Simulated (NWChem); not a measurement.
System meant: diethyl ether (C₄H₁₀O); SMILES C(OCC)C

Input file for NWChem:

```
start job
memory heap 200 mb stack 900 mb global 1100 mb
geometry units angstroms noautoz
  C     -0.112662     2.344278    -0.171729
  C     -0.326629     0.939306     0.363638
  O      0.611832     0.076266    -0.250032
  C      0.605532    -1.250783     0.243174
  C     -0.583422    -2.087745    -0.227290
  H      0.915714     2.692774     0.050006
  H     -0.249555     2.364160    -1.271360
  H     -0.832637     3.052440     0.284275
  H     -0.197921     0.919204     1.476816
  H     -1.376836     0.610975     0.163511
  H      0.652866    -1.248101     1.362074
  H      1.550920    -1.707053    -0.119136
  H     -0.471777    -3.139911     0.105107
  H     -0.648104    -2.077988    -1.334118
  H     -1.545939    -1.713361     0.176034
end
basis spherical
  * library def2-svp
end
dft
  odft
  mult 2
  xc xpbe96 cpbe96
  iterations 150
  mulliken
end
task dft energy
```

End of the output:

```
 Summary of "ao basis" -> "" (spherical)
 ------------------------------------------------------------------------------
       Tag                 Description            Shells   Functions and Types
 ---------------- ------------------------------  ------  ---------------------
 *                          def2-svp                  on all atoms

  pbe96 is a nonlocal functional; adding pw91lda local functional.

                                 NWChem DFT Module
                                 -----------------

 Summary of "ao basis" -> "ao basis" (spherical)
 ------------------------------------------------------------------------------
       Tag                 Description            Shells   Functions and Types
 ---------------- ------------------------------  ------  ---------------------
 C                          def2-svp                 6       14   3s2p1d
 O                          def2-svp                 6       14   3s2p1d
 H                          def2-svp                 3        5   2s1p

 Summary of "ao basis" -> "ao basis" (spherical)
 ------------------------------------------------------------------------------
       Tag                 Description            Shells   Functions and Types
 ---------------- ------------------------------  ------  ---------------------
 C                          def2-svp                 6       14   3s2p1d
 O                          def2-svp                 6       14   3s2p1d
 H                          def2-svp                 3        5   2s1p

  number of electrons :                   42
  multiplicity        :                    2
 ------------------------------------------------------------------------
  no. of electrons and multiplicity not compatible                  42
 ------------------------------------------------------------------------
 ------------------------------------------------------------------------
  current input line :
    30: task dft energy
 ------------------------------------------------------------------------
 ------------------------------------------------------------------------
 There is an error in the input file
 ------------------------------------------------------------------------
 For more information see the NWChem manual at https://nwchemgit.github.io

0: no. of electrons and multiplicity not compatible:Received an Error in Communication
```

Problem. What is wrong, and how is it mended?

Solution. The program refused the input. Cause: the multiplicity doesn't fit the number of electrons (an even count wants an odd multiplicity, and the reverse). This input runs:
```
start job
memory heap 200 mb stack 900 mb global 1100 mb
geometry units angstroms noautoz
  C     -0.112662     2.344278    -0.171729
  C     -0.326629     0.939306     0.363638
  O      0.611832     0.076266    -0.250032
  C      0.605532    -1.250783     0.243174
  C     -0.583422    -2.087745    -0.227290
  H      0.915714     2.692774     0.050006
  H     -0.249555     2.364160    -1.271360
  H     -0.832637     3.052440     0.284275
  H     -0.197921     0.919204     1.476816
  H     -1.376836     0.610975     0.163511
  H      0.652866    -1.248101     1.362074
  H      1.550920    -1.707053    -0.119136
  H     -0.471777    -3.139911     0.105107
  H     -0.648104    -2.077988    -1.334118
  H     -1.545939    -1.713361     0.176034
end
basis spherical
  C library def2-svp
  O library def2-svp
  H library def2-svp
end
dft
  xc xpbe96 cpbe96
  iterations 150
  mulliken
end
task dft energy
```
It converges to -233.17379 Ha (PBE/def2-SVP).
